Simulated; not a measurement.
# Al2F3H3O: two geometries relaxed

Aim: relax the geometries before and after the reaction (redistribution), and see whether they are two minima and how far apart in energy. Meant to form: Al1–O6, Al5–F2; to break: Al1–F2, Al5–O6. The start is a guess near the saddle point, from which both ends are pulled out.

Method: RKS PBE0/cc-pVDZ.

## Step 1: The starting structure

Bond lengths: Al1–F2 2.110 Å, Al1–F3 1.629 Å, Al1–F4 1.629 Å, F2–Al5 2.111 Å, Al1–O6 2.177 Å, Al5–O6 2.178 Å, Al5–H7 1.526 Å, Al5–H8 1.526 Å, O6–H9 0.951 Å. Angles (14 of 16 angles, heavy atoms first): Al1–F2–Al5 102.4°, F2–Al1–F3 109.6°, F2–Al1–F4 109.6°, F2–Al1–O6 79.6°, F3–Al1–F4 128.1°, F3–Al1–O6 109.2°, F4–Al1–O6 110.0°, F2–Al5–O6 79.6°, Al1–O6–Al5 98.1°, F2–Al5–H7 109.5°, F2–Al5–H8 107.6°, O6–Al5–H7 108.4°, O6–Al5–H8 111.5°, Al1–O6–H9 125.5°.

Coordinates:

```xyz
9

Al   -1.5265   -0.1529   -0.5890
F     0.1809   -1.3808   -0.7567
F    -1.7627    0.6504   -1.9868
F    -2.6378   -0.8867    0.3496
Al    1.6334   -0.2886    0.3175
O    -0.1213    0.9583    0.6483
H     2.5575    0.4310   -0.6607
H     1.9896   -1.0952    1.5626
H    -0.3131    1.7645    1.1152
```

## Step 2: Pulling towards end A

Springs on the bonds that form and break draw the guess towards this end; the thresholds are loose.

File input.yaml:

```yaml
crystal:
  periodic: [false, false, false]
  atoms:
    - { symbol: Al, position_ang: [-1.5265, -0.1529, -0.589] }
    - { symbol: F, position_ang: [0.1809, -1.3808, -0.7567] }
    - { symbol: F, position_ang: [-1.7627, 0.6504, -1.9868] }
    - { symbol: F, position_ang: [-2.6378, -0.8867, 0.3496] }
    - { symbol: Al, position_ang: [1.6334, -0.2886, 0.3175] }
    - { symbol: O, position_ang: [-0.1213, 0.9583, 0.6483] }
    - { symbol: H, position_ang: [2.5575, 0.431, -0.6607] }
    - { symbol: H, position_ang: [1.9896, -1.0952, 1.5626] }
    - { symbol: H, position_ang: [-0.3131, 1.7645, 1.1152] }
basis:
  gaussian: { orbitals: cc-pVDZ }
hamiltonian:
  xc: pbe0
relax:
  f_tol: 0.15
  max_steps: 25
  restrain:
    - { distance: [0, 5], at: 3.17, k: 30.0 }
    - { distance: [4, 1], at: 3.08, k: 30.0 }
    - { distance: [0, 1], at: 1.78, k: 30.0 }
    - { distance: [4, 5], at: 1.87, k: 30.0 }
output:
  orbitals: {}
```

Started as:

```bash
> dft run input.yaml --threads 2 --pin off --max-ram 3072MiB --backend cpu --events-out ev --progress --plain --runs-dir out
```

Output:

```text
Warning: RAYON_NUM_THREADS=2 ignored (pool sized by the plan → 2); use --threads N
The last accepted step is kept in <dir> (removed where the run ends without a failure and the disk answers)
Engine: dft, x86_64-unknown-linux-gnu
Functional definition: PBE0
  parameter a = 0.25
  parameter kappa = 0.804
  parameter beta = 0.06672455060314922
  exchange = (1 - a)*pbe_x(kappa = kappa, mu = beta*pi^2/3) + a*exact_x
  correlation = pbe_c(beta = beta)
1113 factors; integrals over basis functions are off by at most 3.1e-4 eV
mean field evaluation 1: about -23423.7798 eV, gradient 6.9e1 eV
mean field evaluation 2: about -23411.5741 eV, gradient 1.1e2 eV
mean field evaluation 4: about -23431.4464 eV, gradient 5.0e0 eV
mean field evaluation 8: about -23431.5321 eV, gradient 2.2e-1 eV
mean field evaluation 16: about -23431.5322 eV, gradient 1.1e-5 eV
mean field -23431.53222078 eV, -861.0929266509 hartree, gradient 1.1e-5 eV, S^2 0.000000; 0 other end points of the search recorded, 0 dependent functions left out
the calculation of the forces begins
reference -23431.53226369 eV, -861.0929282275 hartree; 32, 32 occupied and 75, 75 virtual orbitals, 1113 factors
relax step   1: F+E_penalty+E_count = -23431.53222078 eV  Δ(F+E_penalty+E_count) = +0.000e0 eV  max|allowed force component| = 5.059e0 eV/Å  E_restraint = 31.92003994 eV  max|allowed force component, restraints' pulls added| = 2.872e1 eV/Å  Δτ_max = 0.0000 Å  (26 SCF iters, accepted)
  distance Al 0 - O 5 = 2.1772 Å
  distance Al 4 - F 1 = 2.1111 Å
  distance Al 0 - F 1 = 2.1098 Å
  distance Al 4 - O 5 = 2.1779 Å
these checks for a lower state are left out or cut short: starts, cluster_reference, orbital_swaps, neighbouring_geometries, increment
1113 factors; integrals over basis functions are off by at most 2.9e-4 eV
mean field -23430.94614528 eV, -861.0713887734 hartree, gradient 1.1e-5 eV, S^2 0.000000; 0 other end points of the search recorded, 0 dependent functions left out
the calculation of the forces begins
reference -23430.94618853 eV, -861.0713903626 hartree; 32, 32 occupied and 75, 75 virtual orbitals, 1113 factors
relax step   2: F+E_penalty+E_count = -23430.94614528 eV  Δ(F+E_penalty+E_count) = +5.861e-1 eV  max|allowed force component| = 4.879e0 eV/Å  E_restraint = 13.74526539 eV  max|allowed force component, restraints' pulls added| = 1.845e1 eV/Å  Δτ_max = 0.1950 Å  (35 SCF iters, accepted)
  distance Al 0 - O 5 = 2.4951 Å
  distance Al 4 - F 1 = 2.4414 Å
  distance Al 0 - F 1 = 1.9474 Å
  distance Al 4 - O 5 = 2.0281 Å
these checks for a lower state are left out or cut short: starts, cluster_reference, orbital_swaps, neighbouring_geometries, increment
1113 factors; integrals over basis functions are off by at most 3.0e-4 eV
mean field evaluation 32: about -23430.7694 eV, gradient 1.1e-5 eV
mean field -23430.76942809 eV, -861.0648945363 hartree, gradient 1.1e-5 eV, S^2 0.000000; 0 other end points of the search recorded, 0 dependent functions left out
the calculation of the forces begins
reference -23430.76947188 eV, -861.0648961455 hartree; 32, 32 occupied and 75, 75 virtual orbitals, 1113 factors
relax step   3: F+E_penalty+E_count = -23430.76942809 eV  Δ(F+E_penalty+E_count) = +1.767e-1 eV  max|allowed force component| = 3.198e0 eV/Å  E_restraint = 2.86720521 eV  max|allowed force component, restraints' pulls added| = 7.293e0 eV/Å  Δτ_max = 0.1951 Å  (35 SCF iters, accepted)
  distance Al 0 - O 5 = 2.8399 Å
  distance Al 4 - F 1 = 2.7944 Å
  distance Al 0 - F 1 = 1.7945 Å
  distance Al 4 - O 5 = 1.8898 Å
these checks for a lower state are left out or cut short: starts, cluster_reference, orbital_swaps, neighbouring_geometries, increment
1113 factors; integrals over basis functions are off by at most 3.3e-4 eV
mean field -23430.65071474 eV, -861.0605319013 hartree, gradient 1.6e-5 eV, S^2 0.000000; 0 other end points of the search recorded, 0 dependent functions left out
the calculation of the forces begins
reference -23430.65075839 eV, -861.0605335052 hartree; 32, 32 occupied and 75, 75 virtual orbitals, 1113 factors
relax step   4: F+E_penalty+E_count = -23430.65071474 eV  Δ(F+E_penalty+E_count) = +1.187e-1 eV  max|allowed force component| = 1.488e0 eV/Å  E_restraint = 0.12096267 eV  max|allowed force component, restraints' pulls added| = 7.565e-1 eV/Å  Δτ_max = 0.1941 Å  (28 SCF iters, accepted)
  distance Al 0 - O 5 = 3.1469 Å
  distance Al 4 - F 1 = 3.0830 Å
  distance Al 0 - F 1 = 1.7251 Å
  distance Al 4 - O 5 = 1.8029 Å
these checks for a lower state are left out or cut short: starts, cluster_reference, orbital_swaps, neighbouring_geometries, increment
1113 factors; integrals over basis functions are off by at most 3.1e-4 eV
mean field -23430.72768602 eV, -861.0633605435 hartree, gradient 1.7e-5 eV, S^2 0.000000; 0 other end points of the search recorded, 0 dependent functions left out
the calculation of the forces begins
reference -23430.72773038 eV, -861.0633621738 hartree; 32, 32 occupied and 75, 75 virtual orbitals, 1113 factors
relax step   5: F+E_penalty+E_count = -23430.72768602 eV  Δ(F+E_penalty+E_count) = -7.697e-2 eV  max|allowed force component| = 1.171e0 eV/Å  E_restraint = 0.08366927 eV  max|allowed force component, restraints' pulls added| = 6.620e-1 eV/Å  Δτ_max = 0.2000 Å  (28 SCF iters, accepted)
  distance Al 0 - O 5 = 3.1470 Å
  distance Al 4 - F 1 = 3.0750 Å
  distance Al 0 - F 1 = 1.7349 Å
  distance Al 4 - O 5 = 1.8153 Å
these checks for a lower state are left out or cut short: starts, cluster_reference, orbital_swaps, neighbouring_geometries, increment
1113 factors; integrals over basis functions are off by at most 3.2e-4 eV
mean field -23430.74522602 eV, -861.0640051267 hartree, gradient 9.6e-6 eV, S^2 0.000000; 0 other end points of the search recorded, 0 dependent functions left out
the calculation of the forces begins
reference -23430.74527082 eV, -861.0640067731 hartree; 32, 32 occupied and 75, 75 virtual orbitals, 1113 factors
relax step   6: F+E_penalty+E_count = -23430.74522602 eV  Δ(F+E_penalty+E_count) = -1.754e-2 eV  max|allowed force component| = 1.458e0 eV/Å  E_restraint = 0.06596283 eV  max|allowed force component, restraints' pulls added| = 6.682e-1 eV/Å  Δτ_max = 0.1148 Å  (29 SCF iters, accepted)
  distance Al 0 - O 5 = 3.1478 Å
  distance Al 4 - F 1 = 3.0717 Å
  distance Al 0 - F 1 = 1.7424 Å
  distance Al 4 - O 5 = 1.8208 Å
these checks for a lower state are left out or cut short: starts, cluster_reference, orbital_swaps, neighbouring_geometries, increment
1113 factors; integrals over basis functions are off by at most 3.0e-4 eV
mean field -23430.84551978 eV, -861.0676908545 hartree, gradient 1.2e-5 eV, S^2 0.000000; 0 other end points of the search recorded, 0 dependent functions left out
the calculation of the forces begins
reference -23430.84556433 eV, -861.0676924916 hartree; 32, 32 occupied and 75, 75 virtual orbitals, 1113 factors
relax step   7: F+E_penalty+E_count = -23430.84551978 eV  Δ(F+E_penalty+E_count) = -1.003e-1 eV  max|allowed force component| = 1.358e0 eV/Å  E_restraint = 0.06706746 eV  max|allowed force component, restraints' pulls added| = 9.940e-1 eV/Å  Δτ_max = 0.1998 Å  (28 SCF iters, accepted)
  distance Al 0 - O 5 = 3.1455 Å
  distance Al 4 - F 1 = 3.0730 Å
  distance Al 0 - F 1 = 1.7461 Å
  distance Al 4 - O 5 = 1.8183 Å
these checks for a lower state are left out or cut short: starts, cluster_reference, orbital_swaps, neighbouring_geometries, increment
1113 factors; integrals over basis functions are off by at most 2.9e-4 eV
mean field evaluation 64: about -23430.9154 eV, gradient 6.9e-4 eV
mean field -23430.91543729 eV, -861.0702602755 hartree, gradient 1.0e-5 eV, S^2 0.000000; 0 other end points of the search recorded, 0 dependent functions left out
the calculation of the forces begins
reference -23430.91548163 eV, -861.0702619049 hartree; 32, 32 occupied and 75, 75 virtual orbitals, 1113 factors
relax step   8: F+E_penalty+E_count = -23430.91543729 eV  Δ(F+E_penalty+E_count) = -6.992e-2 eV  max|allowed force component| = 1.370e0 eV/Å  E_restraint = 0.05956748 eV  max|allowed force component, restraints' pulls added| = 1.492e-1 eV/Å  Δτ_max = 0.1999 Å  (28 SCF iters, accepted)
  distance Al 0 - O 5 = 3.1474 Å
  distance Al 4 - F 1 = 3.0707 Å
  distance Al 0 - F 1 = 1.7392 Å
  distance Al 4 - O 5 = 1.8286 Å
these checks for a lower state are left out or cut short: starts, cluster_reference, orbital_swaps, neighbouring_geometries, increment
1113 factors; integrals over basis functions are off by at most 3.0e-4 eV
mean field -23430.92006462 eV, -861.0704303268 hartree, gradient 8.3e-6 eV, S^2 0.000000; 0 other end points of the search recorded, 0 dependent functions left out
the calculation of the forces begins
reference -23430.92010893 eV, -861.0704319550 hartree; 32, 32 occupied and 75, 75 virtual orbitals, 1113 factors
relax step   9: F+E_penalty+E_count = -23430.92006462 eV  Δ(F+E_penalty+E_count) = -4.627e-3 eV  max|allowed force component| = 1.385e0 eV/Å  E_restraint = 0.05676263 eV  max|allowed force component, restraints' pulls added| = 1.103e0 eV/Å  Δτ_max = 0.1921 Å  (29 SCF iters, accepted)
  distance Al 0 - O 5 = 3.1503 Å
  distance Al 4 - F 1 = 3.0726 Å
  distance Al 0 - F 1 = 1.7372 Å
  distance Al 4 - O 5 = 1.8311 Å
these checks for a lower state are left out or cut short: starts, cluster_reference, orbital_swaps, neighbouring_geometries, increment
1113 factors; integrals over basis functions are off by at most 3.1e-4 eV
mean field -23430.94849347 eV, -861.0714750676 hartree, gradient 9.1e-6 eV, S^2 0.000000; 0 other end points of the search recorded, 0 dependent functions left out
the calculation of the forces begins
reference -23430.94853802 eV, -861.0714767049 hartree; 32, 32 occupied and 75, 75 virtual orbitals, 1113 factors
relax step  10: F+E_penalty+E_count = -23430.94849347 eV  Δ(F+E_penalty+E_count) = -2.843e-2 eV  max|allowed force component| = 1.460e0 eV/Å  E_restraint = 0.05841467 eV  max|allowed force component, restraints' pulls added| = 4.566e-2 eV/Å  Δτ_max = 0.1269 Å  (29 SCF iters, accepted)
  distance Al 0 - O 5 = 3.1482 Å
  distance Al 4 - F 1 = 3.0715 Å
  distance Al 0 - F 1 = 1.7402 Å
  distance Al 4 - O 5 = 1.8280 Å
1113 factors; integrals over basis functions are off by at most 3.1e-4 eV
mean field evaluation 96: about -23430.9485 eV, gradient 3.8e-4 eV
mean field -23430.94849347 eV, -861.0714750676 hartree, gradient 9.1e-6 eV, S^2 0.000000; 1 other end points of the search recorded, 0 dependent functions left out
the calculation of the forces begins
reference -23430.94853802 eV, -861.0714767049 hartree; 32, 32 occupied and 75, 75 virtual orbitals, 1113 factors
Total energy: -23430.94853802 eV, -861.0714767049 hartree
Atom 0 at    -1.756457    -0.581779    -0.796039 Å, force     1.459834    -0.251925     0.199545 eV/Å
Atom 1 at    -0.268145    -1.450018    -1.039564 Å, force    -0.879945     0.739349     0.317746 eV/Å
Atom 2 at    -2.043514     0.754625    -1.761032 Å, force    -0.008668     0.007722     0.002882 eV/Å
Atom 3 at    -2.946219    -1.223717     0.186784 Å, force     0.021078    -0.010479    -0.000638 eV/Å
Atom 4 at     1.780638     0.071738     0.669423 Å, force    -1.198338     0.531010     0.069910 eV/Å
Atom 5 at     0.266693     1.047077     0.983037 Å, force     0.577786    -1.009363    -0.561604 eV/Å
Atom 6 at     2.798585     0.671237    -0.386376 Å, force     0.044268     0.000921    -0.017440 eV/Å
Atom 7 at     1.936305    -1.199946     1.591282 Å, force    -0.001615    -0.011222     0.015402 eV/Å
Atom 8 at     0.232114     1.910783     0.552483 Å, force    -0.014400     0.003987    -0.025804 eV/Å
Dipole moment:     0.289892     0.202565    -0.050952 e Å
```

It took 47 s on 2 threads of Intel Xeon Platinum 8259CL at 2.50GHz (Skylake/Cascade Lake), shared host; peak memory 0.27 GiB.

The steps of the relaxation:

| step | energy from step 1 (eV) | largest force component (eV/Å) |
| --- | --- | --- |
| 1 | 0.0000 | 5.0592 |
| 2 | 0.5861 | 4.8788 |
| 3 | 0.7628 | 3.1981 |
| 4 | 0.8815 | 1.4881 |
| 5 | 0.8045 | 1.1712 |
| 6 | 0.7870 | 1.4578 |
| 7 | 0.6867 | 1.3581 |
| 8 | 0.6168 | 1.3697 |
| 9 | 0.6122 | 1.3845 |
| 10 | 0.5837 | 1.4598 |

Step 1 is the start. Energies and forces in the table leave out the springs, which the log lists apart; the run stops on the force with the springs' pull added.

After: Bond lengths: Al1–F2 1.740 Å, Al1–F3 1.673 Å, Al1–F4 1.671 Å, Al5–O6 1.828 Å, Al5–H7 1.584 Å, Al5–H8 1.578 Å, O6–H9 0.966 Å. Angles: F2–Al1–F3 117.7°, F2–Al1–F4 120.0°, F3–Al1–F4 121.6°, Al5–O6–H9 115.5°, O6–Al5–H7 116.4°, O6–Al5–H8 114.3°, H7–Al5–H8 129.1°.

Pairs that crossed the distance rule for bonds on the way: moved apart Al1–O6, F2–Al5.

## Step 3: End point A

It starts where the restrained run ended.

File input.yaml:

```yaml
crystal:
  periodic: [false, false, false]
  atoms:
    - { symbol: Al, position_ang: [-1.756457, -0.581779, -0.796039] }
    - { symbol: F, position_ang: [-0.268145, -1.450018, -1.039564] }
    - { symbol: F, position_ang: [-2.043514, 0.754625, -1.761032] }
    - { symbol: F, position_ang: [-2.946219, -1.223717, 0.186784] }
    - { symbol: Al, position_ang: [1.780638, 0.071738, 0.669423] }
    - { symbol: O, position_ang: [0.266693, 1.047077, 0.983037] }
    - { symbol: H, position_ang: [2.798585, 0.671237, -0.386376] }
    - { symbol: H, position_ang: [1.936305, -1.199946, 1.591282] }
    - { symbol: H, position_ang: [0.232114, 1.910783, 0.552483] }
basis:
  gaussian: { orbitals: cc-pVDZ }
hamiltonian:
  xc: pbe0
relax:
  f_tol: 0.03
  max_steps: 50
```

Started as:

```bash
> dft run input.yaml --threads 2 --pin off --max-ram 3072MiB --backend cpu --events-out ev --progress --plain --runs-dir out
```

Output, shortened:

```text
Warning: RAYON_NUM_THREADS=2 ignored (pool sized by the plan → 2); use --threads N
[...]
[... 1 set-up line as earlier in the session ...]
[...]
1111 factors; integrals over basis functions are off by at most 3.3e-4 eV
[...]
mean field -23430.94848139 eV, -861.0714746239 hartree, gradient 1.9e-5 eV, S^2 0.000000; 0 other end points of the search recorded, 0 dependent functions left out
[...]
reference -23430.94852548 eV, -861.0714762442 hartree; 32, 32 occupied and 75, 75 virtual orbitals, 1111 factors
[...]
Atom 4 at     1.445741    -0.255538     0.319654 Å, force    -0.015701     0.002055    -0.005945 eV/Å
Atom 5 at    -0.133930     0.780992     0.585829 Å, force    -0.002982    -0.005677    -0.005061 eV/Å
Atom 6 at     2.457130     0.512467    -0.624474 Å, force     0.011222     0.003076    -0.002965 eV/Å
Atom 7 at     1.774007    -1.139575     1.587913 Å, force     0.006857    -0.004914     0.008745 eV/Å
Atom 8 at    -0.220673     1.686834     0.899464 Å, force    -0.000624    -0.001792     0.000187 eV/Å
Dipole moment:     0.392600     0.451475     0.357994 e Å
```

It took 56 s on 2 threads of Intel Xeon Platinum 8259CL at 2.50GHz (Skylake/Cascade Lake), shared host; peak memory 0.26 GiB.

Relaxation path:

```csv
step,energy from step 1 (eV),largest force component (eV/Å)
1,0.0000,1.4599
2,-0.3345,0.8076
3,-0.7705,1.6968
4,-1.5516,1.0789
5,-2.1037,0.8602
6,-2.2395,1.1612
7,-2.3142,0.2337
8,-2.3250,0.1851
9,-2.3300,0.5294
10x,-2.2947,1.6627
11,-2.3339,0.0706
12,-2.3360,0.0299
13,-2.3361,0.1311
14,-2.3364,0.0157
```

Step 1 is the start. 1 step was tried and not accepted (marked x).

After: Bond lengths: Al1–F2 1.824 Å, Al1–F3 1.681 Å, Al1–F4 1.680 Å, F2–Al5 1.893 Å, Al1–O6 1.841 Å, Al5–O6 1.908 Å, Al5–H7 1.582 Å, Al5–H8 1.580 Å, O6–H9 0.963 Å. Angles (14 of 16 angles, heavy atoms first): Al1–F2–Al5 101.0°, F2–Al1–F3 112.1°, F2–Al1–F4 111.0°, F2–Al1–O6 81.3°, F3–Al1–F4 119.8°, F3–Al1–O6 112.2°, F4–Al1–O6 114.0°, F2–Al5–O6 77.8°, Al1–O6–Al5 99.8°, F2–Al5–H7 109.5°, F2–Al5–H8 108.2°, O6–Al5–H7 110.4°, O6–Al5–H8 111.3°, Al1–O6–H9 127.4°.

Pairs that crossed the distance rule for bonds on the way: came closer Al1–Al5, Al1–O6, F2–Al5.

[end of part 1 of 3]
